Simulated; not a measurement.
# Bi: a trial structure relaxed

Where does Bi go from the start given, Ba type (Cmmm, No. 65)?

Method: DFT PBE, scalar-relativistic, plane waves, PAW.

3 further runs of the same task are left out: 3 set aside as unsound or not needed.

### Step 1. The structure to begin with

It takes space group Cmmm (No. 65, orthorhombic). The conventional cell has a = 3.083 Å, b = 5.756 Å, c = 4.495 Å, α = 90.00°, β = 90.00°, γ = 90.00°. Bi (site symmetry mmm) has 6 Bi at 3.08 to 3.27 Å as nearest neighbours.

Coordinates:

```
CELL_PARAMETERS angstrom
1.54159 -2.87815 0.00000
1.54159 2.87815 0.00000
0.00000 0.00000 4.49465
ATOMIC_POSITIONS crystal
Bi 0.00000 0.00000 0.00000
```

This is candidate A: Ba type (Cmmm, No. 65).

### Step 2. A first look at the start (candidate A)

input.yaml reads:

```yaml
crystal:
  lattice:
    - [1.5415861226, -2.8781531188, 0.0]
    - [1.5415861226, 2.8781531188, 0.0]
    - [0.0, 0.0, 4.494650076]
  atoms:
    - { symbol: Bi, position: [0.0, 0.0, 0.0] }
basis:
  ecutwfc: 420
kpoints:
  mp_grid: { grid: [6, 6, 4] }
hamiltonian:
  xc: pbe
scf:
  occupations: { method: gaussian, width: 0.1 }
  lower_state_search: "off"
output:
  forces: true
  stress: true
  eigenvalues: true
```

Log, shortened:

```text
Warning: RAYON_NUM_THREADS=1 ignored (pool sized by the plan → 1); use --threads N
[...]
Pseudopotentials: kind: paw
Pseudopotential: Bi, paw, valence charge 15, recommended cutoff 420 eV (normal), Bi.paw
Functional definition: PBE
[...]
Crystal: 1 atoms, lattice volume = 39.885 Å³
Basis set: ecut = 420 eV, 775 PW (Γ), exchange–correlation on 48×48×64 points (8 copies of the dense FFT grid, shifted against one another)
Bands: 12, of which v1, the nominal top of the filled ones, is band 8 counted from 1 (7 counted from 0)
Symmetry: 8 space group operations
Space group: Cmmm (ITA 65), of the structure as read, at distance tolerance 3.4e-5 Å
k-points: 39 of 144
[...]
SCF iter   1: F=—  HF=-12395.911767 eV  |F-HF|=—  |Δ(HF+E_count)|=         —  Δρ=3.29e-3  dr2=1.28e-2  ethr=1.77e-3  ⟨swp⟩=5.4  Hψ=2736  notcnv=0
[...]
SCF iter   6: F=-12395.910889 eV  HF=-12395.910889 eV  |F-HF|=1.19e-8  |Δ(HF+E_count)|=   7.31e-8  Δρ=1.23e-5  dr2=4.74e-8  ethr=6.67e-10  ⟨swp⟩=6.4  Hψ=2726  notcnv=0
[...]
SCF converged after 6 iterations
Free energy (F): -12395.910889 eV
[...]
E sigma→0 (E₀):  -12395.906808 eV
Entropy (-TS):   -0.008161 eV (-8.161 meV/atom)
Fermi energy:    8.149329 eV
[...]
--- Forces (eV/Å), atoms counted from 1 ---
  atom   1  Bi     0.00000000     0.00000000     0.00000000
[...]
--- Stress (GPa, compression-positive) ---
        8.681647       0.000000       0.000000
        0.000000       9.373649       0.000000
        0.000000       0.000000      -3.059893
  P = ⅓ Tr σ = 4.9985 GPa (49.985 kbar)
--- Band table (eV; the first three rows and the last of 39) ---
  k-point 0: bands = ["-15.0067", "-14.8753", "-14.8404", "-14.6636", "-14.6326", "-5.1746", "6.2625", "10.7355", "14.3446", "15.9094", "18.8351", "19.4068"]
[...]
```

Wall time 0.7 s (1 thread of an x86-64 CPU, shared host); peak memory 0.4 GiB.

Read-out: pressure 5.0 GPa, largest force 0.00 eV/Å, gap on this mesh none (metal). With stress or forces this large, a rough relaxation on a coarse mesh goes ahead of the careful one.

### Step 3. A loose first relaxation (candidate A)

Edit input.yaml of step 2 so:

```diff
@@ -20 +20,6 @@
   eigenvalues: true
+relax:
+  adjacent_minimum: "off"
+  f_tol: 0.04
+  max_steps: 70
+  cell: { stress_tol: 0.4 }
```

Log:

```text
Warning: RAYON_NUM_THREADS=1 ignored (pool sized by the plan → 1); use --threads N
Engine: dft, x86_64-unknown-linux-gnu
[... 3 set-up lines as earlier in the session ...]
  parameter kappa = 0.804
  parameter beta = 0.06672455060314922
  exchange = pbe_x(kappa = kappa, mu = beta*pi^2/3)
  correlation = pbe_c(beta = beta)
Crystal: 1 atoms, lattice volume = 39.885 Å³
Basis set: ecut = 420 eV, 775 PW (Γ), exchange–correlation on 48×48×64 points (8 copies of the dense FFT grid, shifted against one another)
Bands: 12, of which v1, the nominal top of the filled ones, is band 8 counted from 1 (7 counted from 0)
[... 2 set-up lines as earlier in the session ...]
k-points: 39 of 144
Non-local potential: Bi, projectors of the file, l = 0: 2, l = 1: 2, l = 2: 2, l = 3: 2
PAW form: soft (Blöchl's): semilocal exchange-correlation on the pseudo side does not see the compensation charge
PAW one-centre angular grid: Bi, 590 points (default); XC on 64 Gauss nodes
Initial density: superposition of atomic densities (neutral atoms: chi_scale 0, normalization atom), corrected by the library's trained network
Initial wavefunctions: pseudopotential atomic-orbital guess
Functional: x = pbe(κ = 0.804, μ = 0.2195149727645171), c = pbe(β = 0.06672455060314922)
SCF iter   1: F=—  HF=-12395.911767 eV  |F-HF|=—  |Δ(HF+E_count)|=         —  Δρ=3.29e-3  dr2=1.28e-2  ethr=1.77e-3  ⟨swp⟩=5.4  Hψ=2736  notcnv=0
preconditioner: auto → LDOS  [metal: Δε(μ)=0.049 eV  Ē_g=23.469 eV  σ=0.100 eV  W_gap=0.27  n_scr=8 (ndim 8)  ℏωp=22.8 eV  f_vac=0.088  D(μ)=1.78/eV (n_scr^D=22)  β→1.0]
SCF iter   2: F=—  HF=-12395.910182 eV  |F-HF|=—  |Δ(HF+E_count)|=   1.59e-3  Δρ=1.87e-3  dr2=1.13e-3  ethr=8.52e-5  ⟨swp⟩=2.3  Hψ=995  notcnv=0  defer=11
SCF iter   3: F=—  HF=-12395.910869 eV  |F-HF|=—  |Δ(HF+E_count)|=   6.86e-4  Δρ=4.75e-4  dr2=2.76e-4  ethr=7.53e-6  ⟨swp⟩=2.2  Hψ=595  notcnv=0  defer=11
SCF iter   4: F=—  HF=-12395.910892 eV  |F-HF|=—  |Δ(HF+E_count)|=   2.34e-5  Δρ=1.19e-4  dr2=8.88e-6  ethr=1.84e-6  ⟨swp⟩=2.2  Hψ=555  notcnv=0  defer=11
SCF iter   5: F=—  HF=-12395.910889 eV  |F-HF|=—  |Δ(HF+E_count)|=   3.33e-6  Δρ=6.74e-5  dr2=1.32e-6  ethr=5.92e-8  ⟨swp⟩=2.0  Hψ=749  notcnv=0  defer=11
SCF iter   6: F=-12395.910889 eV  HF=-12395.910889 eV  |F-HF|=1.19e-8  |Δ(HF+E_count)|=   7.31e-8  Δρ=1.23e-5  dr2=4.74e-8  ethr=6.67e-10  ⟨swp⟩=6.4  Hψ=2726  notcnv=0
SCF 1 converged in 6 iterations: F = -12395.910889 eV  dr2 = 4.74e-8
relax step   1: F+E_penalty+E_count = -12395.91088859 eV  Δ(F+E_penalty+E_count) = +0.000e0 eV  max|allowed force component| = 0.000e0 eV/Å  Δτ_max = 0.0000 Å  P = +4.998 GPa  Ω = 39.885 Å³  (6 SCF iters, dr2 threshold 1.00e-7 eV, accepted)
Crystal: 1 atoms, lattice volume = 42.532 Å³
Basis set: ecut = 420 eV, 845 PW (Γ), exchange–correlation on 48×48×64 points (8 copies of the dense FFT grid, shifted against one another)
Initial density: handed on by an earlier stage of this run
Initial wavefunctions: those handed on with the density
iter 1 solved again at ethr=1.41e-5 eV; its pass at ethr=3.10e-3 eV (dr2=2.12e-3 eV) is discarded
SCF iter   1: F=—  HF=-12396.051744 eV  |F-HF|=—  |Δ(HF+E_count)|=         —  Δρ=1.63e-3  dr2=2.00e-3  ethr=1.41e-5  ⟨swp⟩=1.7  Hψ=4327  notcnv=0
preconditioner: auto → LDOS  [metal: Δε(μ)=0.033 eV  Ē_g=11.493 eV  σ=0.100 eV  W_gap=0.18  n_scr=8 (ndim 8)  ℏωp=12.7 eV  f_vac=0.041  D(μ)=1.45/eV (n_scr^D=8)  β→1.0]
SCF iter   2: F=—  HF=-12396.051426 eV  |F-HF|=—  |Δ(HF+E_count)|=   3.18e-4  Δρ=6.18e-4  dr2=2.55e-4  ethr=1.33e-5  ⟨swp⟩=1.8  Hψ=520  notcnv=0
SCF iter   3: F=—  HF=-12396.051513 eV  |F-HF|=—  |Δ(HF+E_count)|=   8.68e-5  Δρ=1.66e-4  dr2=2.84e-5  ethr=1.70e-6  ⟨swp⟩=2.0  Hψ=533  notcnv=0
SCF iter   4: F=—  HF=-12396.051540 eV  |F-HF|=—  |Δ(HF+E_count)|=   2.69e-5  Δρ=3.57e-5  dr2=5.61e-7  ethr=1.89e-7  ⟨swp⟩=2.0  Hψ=566  notcnv=0
SCF iter   5: F=-12396.051540 eV  HF=-12396.051540 eV  |F-HF|=2.95e-8  |Δ(HF+E_count)|=   4.40e-7  Δρ=6.28e-6  dr2=1.21e-8  ethr=6.67e-10  ⟨swp⟩=7.2  Hψ=2705  notcnv=0
SCF 2 converged in 5 iterations: F = -12396.051540 eV  dr2 = 1.21e-8
relax step   2: F+E_penalty+E_count = -12396.05154036 eV  Δ(F+E_penalty+E_count) = -1.407e-1 eV  max|allowed force component| = 0.000e0 eV/Å  Δτ_max = 0.0000 Å  P = -0.654 GPa  Ω = 42.532 Å³  energy of the carried Pulay correction = -4.335e-4 eV  (5 SCF iters, dr2 threshold 1.00e-7 eV, accepted)
Crystal: 1 atoms, lattice volume = 41.435 Å³
Basis set: ecut = 420 eV, 803 PW (Γ), exchange–correlation on 48×48×64 points (8 copies of the dense FFT grid, shifted against one another)
iter 1 solved again at ethr=7.48e-6 eV; its pass at ethr=3.10e-3 eV (dr2=1.12e-3 eV) is discarded
SCF iter   1: F=—  HF=-12396.119915 eV  |F-HF|=—  |Δ(HF+E_count)|=         —  Δρ=1.07e-3  dr2=1.18e-3  ethr=7.48e-6  ⟨swp⟩=2.0  Hψ=4200  notcnv=0
preconditioner: auto → none  [metal: Δε(μ)=0.062 eV  Ē_g=11.519 eV  σ=0.100 eV  W_gap=0.33  n_scr=8 (ndim 8)  ℏωp=12.9 eV  f_vac=0.001  D(μ)=1.60/eV (n_scr^D=12)]
SCF iter   2: F=—  HF=-12396.119603 eV  |F-HF|=—  |Δ(HF+E_count)|=   3.11e-4  Δρ=3.07e-4  dr2=3.14e-5  ethr=7.48e-6  ⟨swp⟩=1.9  Hψ=538  notcnv=0
SCF iter   3: F=—  HF=-12396.119632 eV  |F-HF|=—  |Δ(HF+E_count)|=   2.87e-5  Δρ=1.32e-4  dr2=6.00e-6  ethr=2.10e-7  ⟨swp⟩=2.6  Hψ=678  notcnv=0
SCF iter   4: F=—  HF=-12396.119638 eV  |F-HF|=—  |Δ(HF+E_count)|=   6.28e-6  Δρ=2.66e-5  dr2=2.52e-7  ethr=4.00e-8  ⟨swp⟩=2.1  Hψ=574  notcnv=0
SCF iter   5: F=-12396.119638 eV  HF=-12396.119638 eV  |F-HF|=3.76e-9  |Δ(HF+E_count)|=   1.25e-8  Δρ=3.87e-6  dr2=4.46e-9  ethr=6.67e-10  ⟨swp⟩=6.6  Hψ=2465  notcnv=0
SCF 3 converged in 5 iterations: F = -12396.119638 eV  dr2 = 4.46e-9
relax step   3: F+E_penalty+E_count = -12396.11963828 eV  Δ(F+E_penalty+E_count) = -6.810e-2 eV  max|allowed force component| = 0.000e0 eV/Å  Δτ_max = 0.0000 Å  P = -1.726 GPa  Ω = 41.435 Å³  energy of the carried Pulay correction = -2.706e-4 eV  (5 SCF iters, dr2 threshold 1.00e-7 eV, accepted)
Crystal: 1 atoms, lattice volume = 39.528 Å³
Basis set: ecut = 420 eV, 787 PW (Γ), exchange–correlation on 48×48×64 points (8 copies of the dense FFT grid, shifted against one another)
iter 1 solved again at ethr=3.13e-6 eV; its pass at ethr=3.10e-3 eV (dr2=4.70e-4 eV) is discarded
SCF iter   1: F=—  HF=-12396.215817 eV  |F-HF|=—  |Δ(HF+E_count)|=         —  Δρ=1.13e-3  dr2=4.62e-4  ethr=3.13e-6  ⟨swp⟩=2.6  Hψ=4344  notcnv=0
preconditioner: auto → none  [metal: Δε(μ)=0.019 eV  Ē_g=11.710 eV  σ=0.100 eV  W_gap=0.11  n_scr=8 (ndim 8)  ℏωp=13.2 eV  f_vac=0.000  D(μ)=1.28/eV (n_scr^D=8)]
SCF iter   2: F=—  HF=-12396.215999 eV  |F-HF|=—  |Δ(HF+E_count)|=   1.82e-4  Δρ=5.88e-4  dr2=1.22e-4  ethr=3.08e-6  ⟨swp⟩=1.4  Hψ=485  notcnv=0
SCF iter   3: F=—  HF=-12396.216086 eV  |F-HF|=—  |Δ(HF+E_count)|=   8.75e-5  Δρ=8.52e-5  dr2=2.48e-6  ethr=8.15e-7  ⟨swp⟩=2.2  Hψ=546  notcnv=0
SCF iter   4: F=—  HF=-12396.216088 eV  |F-HF|=—  |Δ(HF+E_count)|=   1.78e-6  Δρ=9.77e-6  dr2=2.76e-8  ethr=6.67e-10  ⟨swp⟩=5.4  Hψ=2881  notcnv=0
SCF iter   5: F=-12396.216088 eV  HF=-12396.216088 eV  |F-HF|=1.47e-9  |Δ(HF+E_count)|=   9.06e-9  Δρ=2.50e-6  dr2=1.40e-9  ethr=1.84e-10  ⟨swp⟩=2.7  Hψ=1671  notcnv=0
SCF 4 converged in 5 iterations: F = -12396.216088 eV  dr2 = 1.40e-9
relax step   4: F+E_penalty+E_count = -12396.21608825 eV  Δ(F+E_penalty+E_count) = -9.645e-2 eV  max|allowed force component| = 0.000e0 eV/Å  Δτ_max = 0.0000 Å  P = -1.922 GPa  Ω = 39.528 Å³  energy of the carried Pulay correction = +3.194e-5 eV  (5 SCF iters, dr2 threshold 1.00e-7 eV, accepted)
Crystal: 1 atoms, lattice volume = 37.664 Å³
Basis set: ecut = 420 eV, 747 PW (Γ), exchange–correlation on 48×48×64 points (8 copies of the dense FFT grid, shifted against one another)
iter 1 solved again at ethr=5.26e-7 eV; its pass at ethr=3.10e-3 eV (dr2=7.89e-5 eV) is discarded
SCF iter   1: F=—  HF=-12396.312353 eV  |F-HF|=—  |Δ(HF+E_count)|=         —  Δρ=4.98e-4  dr2=7.57e-5  ethr=5.26e-7  ⟨swp⟩=3.0  Hψ=4607  notcnv=0
preconditioner: auto → none  [metal: Δε(μ)=0.068 eV  Ē_g=23.472 eV  σ=0.100 eV  W_gap=0.37  n_scr=8 (ndim 8)  ℏωp=23.4 eV  f_vac=0.000  D(μ)=1.33/eV (n_scr^D=8)]
SCF iter   2: F=—  HF=-12396.312399 eV  |F-HF|=—  |Δ(HF+E_count)|=   4.59e-5  Δρ=2.59e-4  dr2=1.65e-5  ethr=5.05e-7  ⟨swp⟩=1.7  Hψ=509  notcnv=0
SCF iter   3: F=—  HF=-12396.312419 eV  |F-HF|=—  |Δ(HF+E_count)|=   2.06e-5  Δρ=4.80e-5  dr2=8.81e-7  ethr=1.10e-7  ⟨swp⟩=2.0  Hψ=553  notcnv=0
SCF iter   4: F=-12396.312420 eV  HF=-12396.312420 eV  |F-HF|=3.62e-9  |Δ(HF+E_count)|=   2.82e-7  Δρ=5.22e-6  dr2=4.49e-9  ethr=6.67e-10  ⟨swp⟩=6.8  Hψ=2483  notcnv=0
SCF 5 converged in 4 iterations: F = -12396.312420 eV  dr2 = 4.49e-9
relax step   5: F+E_penalty+E_count = -12396.31241956 eV  Δ(F+E_penalty+E_count) = -9.633e-2 eV  max|allowed force component| = 0.000e0 eV/Å  Δτ_max = 0.0000 Å  P = -1.952 GPa  Ω = 37.664 Å³  energy of the carried Pulay correction = +3.425e-4 eV  (4 SCF iters, dr2 threshold 1.00e-7 eV, accepted)
Crystal: 1 atoms, lattice volume = 35.193 Å³
Basis set: ecut = 420 eV, 681 PW (Γ), exchange–correlation on 48×48×64 points (8 copies of the dense FFT grid, shifted against one another)
iter 1 solved again at ethr=6.78e-6 eV; its pass at ethr=3.10e-3 eV (dr2=1.02e-3 eV) is discarded
SCF iter   1: F=—  HF=-12396.371621 eV  |F-HF|=—  |Δ(HF+E_count)|=         —  Δρ=1.33e-3  dr2=1.05e-3  ethr=6.78e-6  ⟨swp⟩=2.1  Hψ=4231  notcnv=0
preconditioner: auto → none  [insulator: Δε(μ)=0.117 eV  Ē_g=23.733 eV  σ=0.100 eV  W_gap=0.51  n_scr=8 (ndim 8)  ℏωp=24.2 eV  f_vac=0.000  D(μ)=0.97/eV (n_scr^D=8)  ε∞_Penn≈2.0]
SCF iter   2: F=—  HF=-12396.371308 eV  |F-HF|=—  |Δ(HF+E_count)|=   3.13e-4  Δρ=3.14e-4  dr2=3.55e-5  ethr=6.78e-6  ⟨swp⟩=1.8  Hψ=517  notcnv=0
SCF iter   3: F=—  HF=-12396.371313 eV  |F-HF|=—  |Δ(HF+E_count)|=   4.17e-6  Δρ=1.18e-4  dr2=4.29e-6  ethr=2.37e-7  ⟨swp⟩=2.1  Hψ=588  notcnv=0
SCF iter   4: F=—  HF=-12396.371316 eV  |F-HF|=—  |Δ(HF+E_count)|=   3.14e-6  Δρ=2.28e-5  dr2=1.46e-7  ethr=2.86e-8  ⟨swp⟩=2.6  Hψ=679  notcnv=0
SCF iter   5: F=-12396.371316 eV  HF=-12396.371316 eV  |F-HF|=1.38e-9  |Δ(HF+E_count)|=   5.53e-8  Δρ=4.97e-6  dr2=4.70e-9  ethr=6.67e-10  ⟨swp⟩=6.2  Hψ=2351  notcnv=0
SCF 6 converged in 5 iterations: F = -12396.371316 eV  dr2 = 4.70e-9
relax step   6: F+E_penalty+E_count = -12396.37131561 eV  Δ(F+E_penalty+E_count) = -5.890e-2 eV  max|allowed force component| = 0.000e0 eV/Å  Δτ_max = 0.0000 Å  P = -0.550 GPa  Ω = 35.193 Å³  energy of the carried Pulay correction = +7.820e-4 eV  (5 SCF iters, dr2 threshold 1.00e-7 eV, accepted)
Crystal: 1 atoms, lattice volume = 34.684 Å³
Basis set: ecut = 420 eV, 665 PW (Γ), exchange–correlation on 48×48×64 points (8 copies of the dense FFT grid, shifted against one another)
iter 1 solved again at ethr=1.69e-6 eV; its pass at ethr=3.10e-3 eV (dr2=2.53e-4 eV) is discarded
SCF iter   1: F=—  HF=-12396.374404 eV  |F-HF|=—  |Δ(HF+E_count)|=         —  Δρ=6.47e-4  dr2=2.58e-4  ethr=1.69e-6  ⟨swp⟩=2.1  Hψ=4190  notcnv=0
preconditioner: auto → none  [metal: Δε(μ)=0.109 eV  Ē_g=23.791 eV  σ=0.100 eV  W_gap=0.50  n_scr=8 (ndim 8)  ℏωp=24.4 eV  f_vac=0.000  D(μ)=0.97/eV (n_scr^D=8)]
SCF iter   2: F=—  HF=-12396.374320 eV  |F-HF|=—  |Δ(HF+E_count)|=   8.36e-5  Δρ=1.33e-4  dr2=7.61e-6  ethr=1.69e-6  ⟨swp⟩=1.7  Hψ=519  notcnv=0
SCF iter   3: F=—  HF=-12396.374352 eV  |F-HF|=—  |Δ(HF+E_count)|=   3.15e-5  Δρ=4.24e-5  dr2=5.84e-7  ethr=5.07e-8  ⟨swp⟩=2.2  Hψ=647  notcnv=0
SCF iter   4: F=-12396.374352 eV  HF=-12396.374352 eV  |F-HF|=2.96e-10  |Δ(HF+E_count)|=   3.17e-7  Δρ=6.08e-6  dr2=1.04e-8  ethr=6.67e-10  ⟨swp⟩=6.8  Hψ=2463  notcnv=0
SCF 7 converged in 4 iterations: F = -12396.374352 eV  dr2 = 1.04e-8
relax step   7: F+E_penalty+E_count = -12396.37435226 eV  Δ(F+E_penalty+E_count) = -3.037e-3 eV  max|allowed force component| = 0.000e0 eV/Å  Δτ_max = 0.0000 Å  P = -0.026 GPa  Ω = 34.684 Å³  energy of the carried Pulay correction = +8.760e-4 eV  (4 SCF iters, dr2 threshold 1.00e-7 eV, accepted)
Basis set: ecut = 420 eV, 665 PW (Γ), exchange–correlation on 48×48×48 points (8 copies of the dense FFT grid, shifted against one another)
Initial wavefunctions: pseudopotential atomic-orbital guess (no wavefunctions were taken with the density)
iter 1 solved again at ethr=3.02e-7 eV; its pass at ethr=3.10e-3 eV (dr2=4.54e-5 eV) is discarded
SCF iter   1: F=—  HF=-12396.373207 eV  |F-HF|=—  |Δ(HF+E_count)|=         —  Δρ=8.17e-4  dr2=6.24e-6  ethr=3.02e-7  ⟨swp⟩=3.3  Hψ=3992  notcnv=0
preconditioner: auto → none  [insulator: Δε(μ)=0.114 eV  Ē_g=23.792 eV  σ=0.100 eV  W_gap=0.52  n_scr=8 (ndim 8)  ℏωp=24.4 eV  f_vac=0.000  D(μ)=0.99/eV (n_scr^D=8)  ε∞_Penn≈2.1]
SCF iter   2: F=—  HF=-12396.374016 eV  |F-HF|=—  |Δ(HF+E_count)|=   8.09e-4  Δρ=4.08e-4  dr2=1.50e-6  ethr=4.16e-8  ⟨swp⟩=2.1  Hψ=536  notcnv=0
SCF iter   3: F=—  HF=-12396.374305 eV  |F-HF|=—  |Δ(HF+E_count)|=   2.89e-4  Δρ=2.78e-5  dr2=8.66e-8  ethr=1.00e-8  ⟨swp⟩=2.1  Hψ=582  notcnv=0
SCF iter   4: F=—  HF=-12396.374306 eV  |F-HF|=—  |Δ(HF+E_count)|=   8.54e-7  Δρ=2.07e-6  dr2=1.30e-9  ethr=5.77e-10  ⟨swp⟩=2.0  Hψ=754  notcnv=0
SCF iter   5: F=-12396.374306 eV  HF=-12396.374306 eV  |F-HF|=3.44e-10  |Δ(HF+E_count)|=  9.04e-10  Δρ=6.44e-7  dr2=4.58e-11  ethr=4.27e-12  ⟨swp⟩=6.3  Hψ=2083  notcnv=0
SCF 8 converged in 5 iterations: F = -12396.374306 eV  dr2 = 4.58e-11
relax step   8: F+E_penalty+E_count = -12396.37430606 eV  Δ(F+E_penalty+E_count) = +4.620e-5 eV  max|allowed force component| = 0.000e0 eV/Å  Δτ_max = 0.0000 Å  P = -0.022 GPa  Ω = 34.684 Å³  stress off target by 3.03e-1 GPa  SCF on the basis re-selected at this cell (its energy is not comparable with the rows above)  (5 SCF iters)
basis re-selected at this cell: Δ(F+E_penalty+E_count) = +4.620e-5 eV, ΔP = +0.004 GPa vs the last step (what re-selecting the basis moved, of the pressure what is left beyond the Pulay correction that the steps carried, after the strain that the cell walked since its last selection, with what the two solves' SCF thresholds leave and, on support functions, any second-order correction that the steps lacked; it is no measure of the basis error at this ecutwfc). The dense FFT grid was sized anew with the basis: this SCF ran on 24×24×24 points, the steps before it on 24×24×32, so part of this shift can come from that change (see relax.cell in the input reference). This SCF's stress stands 3.03e-1 GPa from its target on what of the cell is left free (relax.cell.stress_tol is 4.00e-1 GPa) and its largest allowed force component is 0.00e0 eV/Å (relax.f_tol is 4.00e-2 eV/Å): within both
SCF converged after 5 iterations
Free energy (F): -12396.374306 eV
Harris-Foulkes:  -12396.374306 eV  (|F-HF|=3.44e-10)
Internal energy: -12396.369341 eV  (E = F + TS)
E sigma→0 (E₀):  -12396.371824 eV
Entropy (-TS):   -0.004965 eV (-4.965 meV/atom)
Fermi energy:    9.966266 eV
--- Per-component energies (eV) ---
  E_band       = -106.399887
  E_kinetic    = 301.668602
  E_local      = -1520.287504  (includes V_loc(G=0)·N_el)
  E_nonlocal   = 559.748499
  E_hartree    = 491.160812
  E_xc         = -151.079402
  E_vxc        = -143.944998  (∫ρ·V_xc dr)
  E_paw        = -10663.001542  (= ΣΔE_a)
  E_vpaw       = -285.905489  (= ΣTr[D̂ρ^β])
  E_aug_tail   = -0.000434  (compensation charges beyond the density's cutoff)
  E_ewald      = -1414.578372
  E_smearing   = -0.004965  (= −TS)
  E_closure    = -0.000000  (closes the sum)
  Σ components = -12396.374306   (vs F -12396.374306, Δ=0.00e0)
--- Forces (eV/Å), atoms counted from 1 ---
  atom   1  Bi    -0.00000000     0.00000000     0.00000000
  max |Σ_I F_I| component: 9.86e-32 eV/Å
--- Stress (GPa, compression-positive) ---
       -0.287015       0.000000       0.000000
        0.000000      -0.081381       0.000000
        0.000000       0.000000       0.302896
  P = ⅓ Tr σ = -0.0218 GPa (-0.218 kbar)
--- Band table (eV; the first three rows and the last of 39) ---
  k-point 0: bands = ["-13.0531", "-12.9681", "-12.8649", "-12.7888", "-12.7448", "-3.0644", "11.7598", "13.5055", "15.6064", "15.8111", "17.9976", "20.3341"]
  k-point 1: bands = ["-13.0368", "-12.9071", "-12.8627", "-12.8110", "-12.7653", "-2.5093", "7.6892", "14.0989", "16.4385", "18.3849", "20.8647", "21.4511"]
  k-point 2: bands = ["-13.0290", "-12.8605", "-12.8377", "-12.8330", "-12.7857", "-1.7418", "5.2018", "14.8435", "17.2247", "20.1629", "20.4723", "21.6114"]
  k-point 38: bands = ["-13.0525", "-12.9006", "-12.7965", "-12.7614", "-12.7204", "0.2096", "6.5161", "7.3229", "12.6333", "14.9327", "19.9825", "20.4579"]
--- Relaxed structure (7 steps of the walk, 7 accepted, 1 SCFs on fresh bases) ---
  F+E_penalty+E_count = -12396.37430606 eV   max|allowed force component| = 0.000e0 eV/Å   (the final SCF, on the basis selected at the relaxed cell)
  cell:  # Å, volume = 34.6844 Å³
    - [1.5937436203110298, -3.153635495590316, 0.0]
    - [1.5937436203110298, 3.153635495590316, 0.0]
    - [0.0, 0.0, 3.4504354854778563]
  atoms:
    - { symbol: Bi, position: [0.0, 0.0, 0.0] }
```

Wall time 6.1 s (1 thread of an x86-64 CPU, shared host); peak memory 0.41 GiB.

Relaxation path:

| step | E - E(step 1) (eV/cell) | largest force component (eV/Å) | pressure (GPa) | volume (Å³) |
| --- | --- | --- | --- | --- |
| 1 | 0.0000 | 0.0000 | 5.00 | 39.88 |
| 2 | -0.1407 | 0.0000 | -0.65 | 42.53 |
| 3 | -0.2087 | 0.0000 | -1.73 | 41.44 |
| 4 | -0.3052 | 0.0000 | -1.92 | 39.53 |
| 5 | -0.4015 | 0.0000 | -1.95 | 37.66 |
| 6 | -0.4604 | 0.0000 | -0.55 | 35.19 |
| 7 | -0.4635 | 0.0000 | -0.03 | 34.68 |
| 8 | -0.4634 | 0.0000 | -0.02 | 34.68 |

Step 1 is the start. Step 8 repeats the geometry before it on a plane-wave basis chosen anew for that cell, so its energy need not be comparable with the rows above.

Lengths and angles in the start's conventional setting:

|  | before | after | change |
| --- | --- | --- | --- |
| a (Å) | 3.083 | 3.187 | +3.4 % |
| b (Å) | 5.756 | 6.307 | +9.6 % |
| c (Å) | 4.495 | 3.450 | -23.2 % |
| volume (Å³/atom) | 39.88 | 34.68 | -13.0 % |
| shortest distance (Å) | 3.083 | 3.187 | +3.4 % |
| space group (0.01 Å) | Cmmm | Cmmm | same |

The run keeps the 8 symmetry operations of the start, so it could not have lowered the symmetry.

[end of part 1 of 2]
